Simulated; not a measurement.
# W: one candidate structure, part 3 of 3

Aim: relax W from this start, hcp type (P6_3/mmc, No. 194), and see where it ends.

DFT r2SCAN, scalar-relativistic, plane waves, PAW.

### Step 5. Full relaxation

input.yaml reads:

```yaml
crystal:
  lattice:
    - [2.7591406894, 0.0, 0.0]
    - [-1.3795703447, 2.3894859296, 0.0]
    - [0.0, 0.0, 4.9559079311]
  atoms:
    - { symbol: W, position: [0.3333333333, 0.6666666667, 0.25] }
    - { symbol: W, position: [0.6666666667, 0.3333333333, 0.75] }
basis:
  ecutwfc: 500
kpoints:
  mp_grid: { grid: [24, 24, 12] }
hamiltonian:
  xc: r2scan
scf:
  occupations: { method: gaussian, width: 0.1 }
output:
  forces: true
  stress: true
  eigenvalues: true
relax:
  adjacent_minimum: "off"
  f_tol: 0.01
  max_steps: 80
  cell: { stress_tol: 0.05 }
```

The program printed:

```text
Warning: RAYON_NUM_THREADS=1 ignored (pool sized by the plan → 1); use --threads N
Engine: dft, x86_64-unknown-linux-gnu
Pseudopotentials: kind: paw
Pseudopotential: W, paw, valence charge 14, recommended cutoff 500 eV (meta_gga), W.paw
Functional definition: r2SCAN
  parameter k0 = 0.174
  parameter k1 = 0.065
  parameter a1 = 4.9479
  exchange = r2scan_x(k0 = k0, k1 = k1, a1 = a1)
  correlation = r2scan_c
Crystal: 2 atoms, lattice volume = 32.674 Å³
Basis set: ecut = 500 eV, 823 PW (Γ), exchange–correlation on 96×96×160 points (64 copies of the dense FFT grid, shifted against one another)
Bands: 18, of which v1, the nominal top of the filled ones, is band 14 counted from 1 (13 counted from 0)
Symmetry: 24 space group operations
Space group: P63/mmc (ITA 194), of the structure as read, at distance tolerance 3.2e-5 Å
k-points: 427 of 6912
Non-local potential: W, projectors of the file, l = 0: 3, l = 1: 2, l = 2: 2, l = 3: 1
PAW form: soft (Blöchl's): semilocal exchange-correlation on the pseudo side does not see the compensation charge
PAW frozen core: W, regenerated for the run's functional (the file was generated under x = pbe(κ = 0.804, μ = 0.2195149727645171), c = pbe(β = 0.06672455060314922))
PAW one-centre angular grid: W, 590 points (default); XC on 160 Gauss nodes
Initial density: superposition of atomic densities (neutral atoms: chi_scale 0, normalization atom), corrected by the library's trained network
Initial wavefunctions: pseudopotential atomic-orbital guess
Functional: x = r2scan, c = r2scan; τ floored in thin density (d = 2e-4 eV/Å³)
SCF iter   1: F=—  HF=-20793.428439 eV  |F-HF|=—  |Δ(HF+E_count)|=         —  Δρ=9.96e-3  dr2=2.07e-2  dr2_τ=9.11e-2  ethr=1.77e-3  ⟨swp⟩=5.2  Hψ=36148  notcnv=0
preconditioner: auto → Kerker (q_TF=auto, 2.659 Å⁻¹)  [metal: Δε(μ)=0.003 eV  Ē_g=5.580 eV  σ=0.100 eV  W_gap=0.02  n_scr=10 (ndim 8)  ℏωp=22.5 eV  f_vac=0.000  D(μ)=1.83/eV (n_scr^D=22)]
SCF iter   2: F=—  HF=-20793.457387 eV  |F-HF|=—  |Δ(HF+E_count)|=   2.89e-2  Δρ=6.53e-3  dr2=8.31e-3  dr2_τ=3.73e-4  ethr=7.41e-5  ⟨swp⟩=2.3  Hψ=13110  notcnv=0
SCF iter   3: F=—  HF=-20793.458661 eV  |F-HF|=—  |Δ(HF+E_count)|=   1.27e-3  Δρ=8.39e-4  dr2=1.63e-4  dr2_τ=2.68e-5  ethr=2.97e-5  ⟨swp⟩=2.0  Hψ=10256  notcnv=0
SCF iter   4: F=—  HF=-20793.458688 eV  |F-HF|=—  |Δ(HF+E_count)|=   2.66e-5  Δρ=2.93e-4  dr2=1.92e-5  dr2_τ=1.36e-6  ethr=5.81e-7  ⟨swp⟩=1.4  Hψ=8300  notcnv=0
SCF iter   5: F=—  HF=-20793.458691 eV  |F-HF|=—  |Δ(HF+E_count)|=   3.01e-6  Δρ=5.78e-5  dr2=6.29e-7  dr2_τ=6.53e-8  ethr=6.84e-8  ⟨swp⟩=2.1  Hψ=10110  notcnv=0
SCF iter   6: F=-20793.458691 eV  HF=-20793.458691 eV  |F-HF|=3.14e-8  |Δ(HF+E_count)|=   5.31e-7  Δρ=1.61e-5  dr2=3.86e-8  dr2_τ=3.64e-9  ethr=3.57e-10  ⟨swp⟩=6.2  Hψ=35952  notcnv=0
SCF 1 converged in 6 iterations: F = -20793.458691 eV  dr2 = 3.86e-8
relax step   1: F+E_penalty+E_count = -20793.45869147 eV  Δ(F+E_penalty+E_count) = +0.000e0 eV  max|allowed force component| = 6.014e-17 eV/Å  Δτ_max = 0.0000 Å  P = -0.663 GPa  Ω = 32.674 Å³  (6 SCF iters, dr2 threshold 1.00e-7 eV, accepted)
Crystal: 2 atoms, lattice volume = 32.426 Å³
Initial density: handed on by an earlier stage of this run
Initial wavefunctions: those handed on with the density
iter 1 solved again at ethr=1.41e-6 eV; its pass at ethr=3.10e-3 eV (dr2=3.96e-4 eV) is discarded
SCF iter   1: F=—  HF=-20793.454954 eV  |F-HF|=—  |Δ(HF+E_count)|=         —  Δρ=1.12e-3  dr2=4.51e-4  dr2_τ=3.34e-3  ethr=1.41e-6  ⟨swp⟩=2.0  Hψ=43156  notcnv=0
preconditioner: auto → Kerker (q_TF=auto, 2.662 Å⁻¹)  [metal: Δε(μ)=0.004 eV  Ē_g=5.655 eV  σ=0.100 eV  W_gap=0.02  n_scr=10 (ndim 8)  ℏωp=22.6 eV  f_vac=0.000  D(μ)=1.72/eV (n_scr^D=22)]
SCF iter   2: F=—  HF=-20793.457649 eV  |F-HF|=—  |Δ(HF+E_count)|=   2.70e-3  Δρ=5.68e-4  dr2=1.01e-4  dr2_τ=6.27e-6  ethr=1.41e-6  ⟨swp⟩=2.0  Hψ=12761  notcnv=0
SCF iter   3: F=—  HF=-20793.457648 eV  |F-HF|=—  |Δ(HF+E_count)|=   1.35e-6  Δρ=1.74e-4  dr2=1.12e-5  dr2_τ=1.32e-6  ethr=3.59e-7  ⟨swp⟩=2.3  Hψ=9771  notcnv=0
SCF iter   4: F=—  HF=-20793.457646 eV  |F-HF|=—  |Δ(HF+E_count)|=   1.85e-6  Δρ=3.91e-5  dr2=3.34e-7  dr2_τ=2.82e-8  ethr=4.02e-8  ⟨swp⟩=2.4  Hψ=11012  notcnv=0
SCF iter   5: F=-20793.457646 eV  HF=-20793.457646 eV  |F-HF|=6.44e-10  |Δ(HF+E_count)|=   1.04e-7  Δρ=9.44e-6  dr2=2.52e-8  dr2_τ=1.77e-9  ethr=7.14e-10  ⟨swp⟩=5.5  Hψ=30736  notcnv=0
SCF 2 converged in 5 iterations: F = -20793.457646 eV  dr2 = 2.52e-8
relax step   2: F+E_penalty+E_count = -20793.45764583 eV  Δ(F+E_penalty+E_count) = +1.046e-3 eV  max|allowed force component| = 5.551e-17 eV/Å  Δτ_max = 0.0000 Å  P = +1.866 GPa  Ω = 32.426 Å³  energy of the carried Pulay correction = +1.282e-4 eV  (5 SCF iters, dr2 threshold 2.00e-7 eV, rejected (line search))
Crystal: 2 atoms, lattice volume = 32.616 Å³
iter 1 solved again at ethr=5.01e-7 eV; its pass at ethr=3.10e-3 eV (dr2=1.40e-4 eV) is discarded
SCF iter   1: F=—  HF=-20793.457448 eV  |F-HF|=—  |Δ(HF+E_count)|=         —  Δρ=6.66e-4  dr2=1.61e-4  dr2_τ=1.73e-3  ethr=5.01e-7  ⟨swp⟩=2.3  Hψ=43950  notcnv=0
preconditioner: auto → Kerker (q_TF=auto, 2.660 Å⁻¹)  [metal: Δε(μ)=0.001 eV  Ē_g=5.614 eV  σ=0.100 eV  W_gap=0.01  n_scr=10 (ndim 8)  ℏωp=22.5 eV  f_vac=0.000  D(μ)=1.73/eV (n_scr^D=22)]
SCF iter   2: F=—  HF=-20793.458991 eV  |F-HF|=—  |Δ(HF+E_count)|=   1.54e-3  Δρ=3.45e-4  dr2=3.55e-5  dr2_τ=2.66e-6  ethr=5.01e-7  ⟨swp⟩=2.0  Hψ=13135  notcnv=0
SCF iter   3: F=—  HF=-20793.458993 eV  |F-HF|=—  |Δ(HF+E_count)|=   1.61e-6  Δρ=1.08e-4  dr2=4.21e-6  dr2_τ=6.22e-7  ethr=1.27e-7  ⟨swp⟩=2.1  Hψ=9857  notcnv=0
SCF iter   4: F=—  HF=-20793.458993 eV  |F-HF|=—  |Δ(HF+E_count)|=   3.67e-7  Δρ=2.78e-5  dr2=1.92e-7  dr2_τ=1.49e-8  ethr=1.50e-8  ⟨swp⟩=2.4  Hψ=11013  notcnv=0
SCF iter   5: F=—  HF=-20793.458994 eV  |F-HF|=—  |Δ(HF+E_count)|=   9.38e-7  Δρ=7.26e-6  dr2=1.43e-8  dr2_τ=1.04e-9  ethr=6.87e-10  ⟨swp⟩=2.7  Hψ=13718  notcnv=0
SCF iter   6: F=—  HF=-20793.458994 eV  |F-HF|=—  |Δ(HF+E_count)|=   3.04e-9  Δρ=2.77e-6  dr2=1.53e-9  dr2_τ=3.37e-10  ethr=5.12e-11  ⟨swp⟩=2.0  Hψ=12804  notcnv=0
SCF iter   7: F=—  HF=-20793.458994 eV  |F-HF|=—  |Δ(HF+E_count)|=  8.33e-10  Δρ=6.83e-7  dr2=1.16e-10  dr2_τ=7.66e-12  ethr=5.48e-12  ⟨swp⟩=2.7  Hψ=13205  notcnv=0
SCF iter   8: F=-20793.458994 eV  HF=-20793.458994 eV  |F-HF|=3.64e-12  |Δ(HF+E_count)|=  1.82e-11  Δρ=2.17e-7  dr2=1.01e-11  dr2_τ=1.20e-12  ethr=1.00e-12  ⟨swp⟩=6.2  Hψ=33313  notcnv=0
SCF 3 converged in 8 iterations: F = -20793.458994 eV  dr2 = 1.01e-11
relax step   3: F+E_penalty+E_count = -20793.45899360 eV  Δ(F+E_penalty+E_count) = -3.021e-4 eV  max|allowed force component| = 2.544e-17 eV/Å  Δτ_max = 0.0000 Å  P = -0.039 GPa  Ω = 32.616 Å³  energy of the carried Pulay correction = +2.795e-5 eV  (8 SCF iters, accepted)
Crystal: 2 atoms, lattice volume = 32.610 Å³
iter 1 solved again at ethr=1.18e-9 eV; its pass at ethr=3.10e-3 eV (dr2=3.30e-7 eV) is discarded
SCF iter   1: F=—  HF=-20793.458996 eV  |F-HF|=—  |Δ(HF+E_count)|=         —  Δρ=3.82e-5  dr2=4.42e-7  dr2_τ=2.68e-6  ethr=1.18e-9  ⟨swp⟩=2.2  Hψ=42138  notcnv=0
preconditioner: auto → Kerker (q_TF=auto, 2.660 Å⁻¹)  [metal: Δε(μ)=0.006 eV  Ē_g=5.616 eV  σ=0.100 eV  W_gap=0.04  n_scr=10 (ndim 8)  ℏωp=22.5 eV  f_vac=0.000  D(μ)=1.74/eV (n_scr^D=22)]
SCF iter   2: F=—  HF=-20793.458998 eV  |F-HF|=—  |Δ(HF+E_count)|=   2.35e-6  Δρ=1.70e-5  dr2=7.69e-8  dr2_τ=6.15e-9  ethr=1.18e-9  ⟨swp⟩=2.0  Hψ=12860  notcnv=0
SCF iter   3: F=—  HF=-20793.458998 eV  |F-HF|=—  |Δ(HF+E_count)|=   3.82e-9  Δρ=5.90e-6  dr2=1.14e-8  dr2_τ=1.08e-9  ethr=2.75e-10  ⟨swp⟩=2.0  Hψ=9763  notcnv=0
SCF iter   4: F=-20793.458998 eV  HF=-20793.458998 eV  |F-HF|=2.55e-11  |Δ(HF+E_count)|=   1.90e-9  Δρ=1.12e-6  dr2=3.22e-10  dr2_τ=1.63e-11  ethr=3.87e-11  ⟨swp⟩=4.4  Hψ=24281  notcnv=0
SCF 4 converged in 4 iterations: F = -20793.458998 eV  dr2 = 3.22e-10
relax step   4: F+E_penalty+E_count = -20793.45899839 eV  Δ(F+E_penalty+E_count) = -4.787e-6 eV  max|allowed force component| = 4.857e-17 eV/Å  Δτ_max = 0.0000 Å  P = +0.015 GPa  Ω = 32.610 Å³  energy of the carried Pulay correction = +3.196e-5 eV  (4 SCF iters, dr2 threshold 1.08e-8 eV, accepted)
Initial wavefunctions: pseudopotential atomic-orbital guess (no wavefunctions were taken with the density)
iter 1 solved again at ethr=4.94e-8 eV; its pass at ethr=3.10e-3 eV (dr2=1.38e-5 eV) is discarded
SCF iter   1: F=—  HF=-20793.458966 eV  |F-HF|=—  |Δ(HF+E_count)|=         —  Δρ=7.98e-6  dr2=2.54e-9  dr2_τ=2.68e-8  ethr=4.94e-8  ⟨swp⟩=4.6  Hψ=57150  notcnv=0
preconditioner: auto → Kerker (q_TF=auto, 2.660 Å⁻¹)  [metal: Δε(μ)=0.006 eV  Ē_g=5.616 eV  σ=0.100 eV  W_gap=0.03  n_scr=10 (ndim 8)  ℏωp=22.5 eV  f_vac=0.000  D(μ)=1.74/eV (n_scr^D=22)]
SCF iter   2: F=—  HF=-20793.458966 eV  |F-HF|=—  |Δ(HF+E_count)|=   2.38e-8  Δρ=4.16e-6  dr2=6.67e-10  dr2_τ=8.24e-10  ethr=9.08e-12  ⟨swp⟩=3.0  Hψ=15547  notcnv=0
SCF iter   3: F=—  HF=-20793.458966 eV  |F-HF|=—  |Δ(HF+E_count)|=  7.13e-10  Δρ=3.52e-7  dr2=1.77e-11  dr2_τ=2.16e-11  ethr=1.00e-12  ⟨swp⟩=5.8  Hψ=42804  notcnv=0
SCF iter   4: F=-20793.458966 eV  HF=-20793.458966 eV  |F-HF|=1.82e-11  |Δ(HF+E_count)|=  3.64e-12  Δρ=1.19e-7  dr2=3.68e-12  dr2_τ=8.87e-13  ethr=1.00e-12  ⟨swp⟩=5.6  Hψ=30102  notcnv=0
SCF 5 converged in 4 iterations: F = -20793.458966 eV  dr2 = 3.68e-12
relax step   5: F+E_penalty+E_count = -20793.45896612 eV  Δ(F+E_penalty+E_count) = +3.227e-5 eV  max|allowed force component| = 2.313e-17 eV/Å  Δτ_max = 0.0000 Å  P = +0.014 GPa  Ω = 32.610 Å³  stress off target by 2.71e-2 GPa  SCF on the basis re-selected at this cell (its energy is not comparable with the rows above)  (4 SCF iters)
basis re-selected at this cell: Δ(F+E_penalty+E_count) = +3.227e-5 eV, ΔP = -0.001 GPa vs the last step (what re-selecting the basis moved, of the pressure what is left beyond the Pulay correction that the steps carried, after the strain that the cell walked since its last selection, with what the two solves' SCF thresholds leave and, on support functions, any second-order correction that the steps lacked; it is no measure of the basis error at this ecutwfc). This SCF's stress stands 2.71e-2 GPa from its target on what of the cell is left free (relax.cell.stress_tol is 5.00e-2 GPa) and its largest allowed force component is 2.31e-17 eV/Å (relax.f_tol is 1.00e-2 eV/Å): within both
SCF converged after 4 iterations
Free energy (F): -20793.458966 eV
Harris-Foulkes:  -20793.458966 eV  (|F-HF|=1.82e-11)
Internal energy: -20793.450276 eV  (E = F + TS)
E sigma→0 (E₀):  -20793.454621 eV
Entropy (-TS):   -0.008690 eV (-4.345 meV/atom)
Fermi energy:    21.428055 eV
--- Per-component energies (eV) ---
  E_band       = -208.710611
  E_kinetic    = 900.599013
  E_local      = -1250.531683  (includes V_loc(G=0)·N_el)
  E_nonlocal   = 3.014278
  E_hartree    = 448.305622
  E_xc         = -497.361595
  E_vxc        = -518.939466  (∫ρ·V_xc dr)
  E_paw        = -17186.350475  (= ΣΔE_a)
  E_vpaw       = -266.358314  (= ΣTr[D̂ρ^β])
  E_aug_tail   = -0.000104  (compensation charges beyond the density's cutoff)
  E_vtau       = 26.894390  (kinetic-family band-sum trace: ∫τ·v_τ [+ j·A + Jᵃ·Aᵃ] dr)
  E_ewald      = -3209.949433
  E_core_change = -1.175898  (= ΣΔE_core)
  E_smearing   = -0.008690  (= −TS)
  E_closure    = -0.000000  (closes the sum)
  Σ components = -20793.458966   (vs F -20793.458966, Δ=0.00e0)
--- Forces (eV/Å), atoms counted from 1 ---
  atom   1  W      0.00000000     0.00000000     0.00000000
  atom   2  W      0.00000000    -0.00000000     0.00000000
  max |Σ_I F_I| component: 0.00e0 eV/Å
--- Stress (GPa, compression-positive) ---
        0.007808       0.000000       0.000000
       -0.000000       0.007808       0.000000
        0.000000       0.000000       0.027110
  P = ⅓ Tr σ = 0.0142 GPa (0.142 kbar)
--- Band table (eV; the first three rows and the last of 427) ---
  k-point 0: bands = ["-54.2152", "-54.1372", "-18.3659", "-17.3954", "-17.1512", "-17.1512", "-17.0578", "-17.0578", "11.8150", "15.1147", "19.4404", "20.8096", "20.9747", "20.9747", "21.5498", "21.5498", "23.7315", "23.7315"]
  k-point 1: bands = ["-54.2139", "-54.1385", "-18.3502", "-17.4129", "-17.1496", "-17.1496", "-17.0594", "-17.0594", "11.8841", "15.0962", "19.4107", "20.6614", "20.9665", "20.9665", "21.5247", "21.5247", "23.7933", "23.7933"]
  k-point 2: bands = ["-54.2100", "-54.1424", "-18.3042", "-17.4641", "-17.1449", "-17.1449", "-17.0641", "-17.0641", "12.0870", "15.0312", "19.3277", "20.2808", "20.9482", "20.9482", "21.4545", "21.4545", "23.9688", "23.9688"]
  k-point 426: bands = ["-54.0392", "-54.0392", "-18.1354", "-18.1354", "-18.0050", "-18.0050", "-17.5344", "-17.5344", "17.7968", "17.7968", "18.4132", "18.4132", "19.8989", "19.8989", "22.0616", "22.0616", "25.9297", "25.9297"]
--- Relaxed structure (4 steps of the walk, 3 accepted, 1 SCFs on fresh bases) ---
  F+E_penalty+E_count = -20793.45896612 eV   max|allowed force component| = 2.313e-17 eV/Å   (the final SCF, on the basis selected at the relaxed cell)
  cell:  # Å, volume = 32.6097 Å³
    - [2.755427566940193, 0.0, 0.0]
    - [-1.3777137834700965, 2.386270271258154, 0.0]
    - [0.0, 0.0, 4.959500559741138]
  atoms:
    - { symbol: W, position: [0.3333333333333333, 0.6666666666666666, 0.25] }
    - { symbol: W, position: [0.6666666666666666, 0.3333333333333333, 0.75] }
```

Wall time 93 s (1 thread of an x86-64 CPU, shared host); peak memory 0.71 GiB.

Relaxation path:

```csv
step,E - E(step 1) (eV/cell),largest force component (eV/Å),pressure (GPa),volume (Å³)
1,0.0000,0.0000,-0.66,32.67
2,0.0010,0.0000,1.87,32.43
3,-0.0003,0.0000,-0.04,32.62
4,-0.0003,0.0000,0.01,32.61
5,-0.0003,0.0000,0.01,32.61
```

Step 1 is the start. Step 5 repeats the geometry before it on a plane-wave basis chosen anew for that cell, so its energy need not be comparable with the rows above. The walk judges its steps with a correction for the finite basis (Pulay term) that this column leaves out, so accepted steps can climb here and lower ones be refused.

|  | before | after | change |
| --- | --- | --- | --- |
| a (Å) | 2.759 | 2.755 | -0.1 % |
| b (Å) | 2.759 | 2.755 | -0.1 % |
| c (Å) | 4.956 | 4.960 | +0.1 % |
| volume (Å³/atom) | 16.34 | 16.30 | -0.2 % |
| shortest distance (Å) | 2.759 | 2.755 | -0.1 % |
| space group (0.01 Å) | P6_3/mmc | P6_3/mmc | same |

Forces and stress were held to the start's 24 operations: a distortion of lower symmetry was not tested.

### Step 6. Results

This closing draws on all 3 parts. Changes of volume or cell count from the first structure of part 1.

| quantity | value |
| --- | --- |
| cell | a = 2.755 Å, b = 2.755 Å, c = 4.960 Å, α = 90.00°, β = 90.00°, γ = 120.00° |
| space group | P6_3/mmc (No. 194) |
| volume | 16.30 Å³/atom |
| gap on the mesh | none (metal) |

In words: The space group stayed P6_3/mmc, and from the first guess the volume went from 17.38 to 16.30 Å³/atom. The runs treat W without spin-orbit coupling.
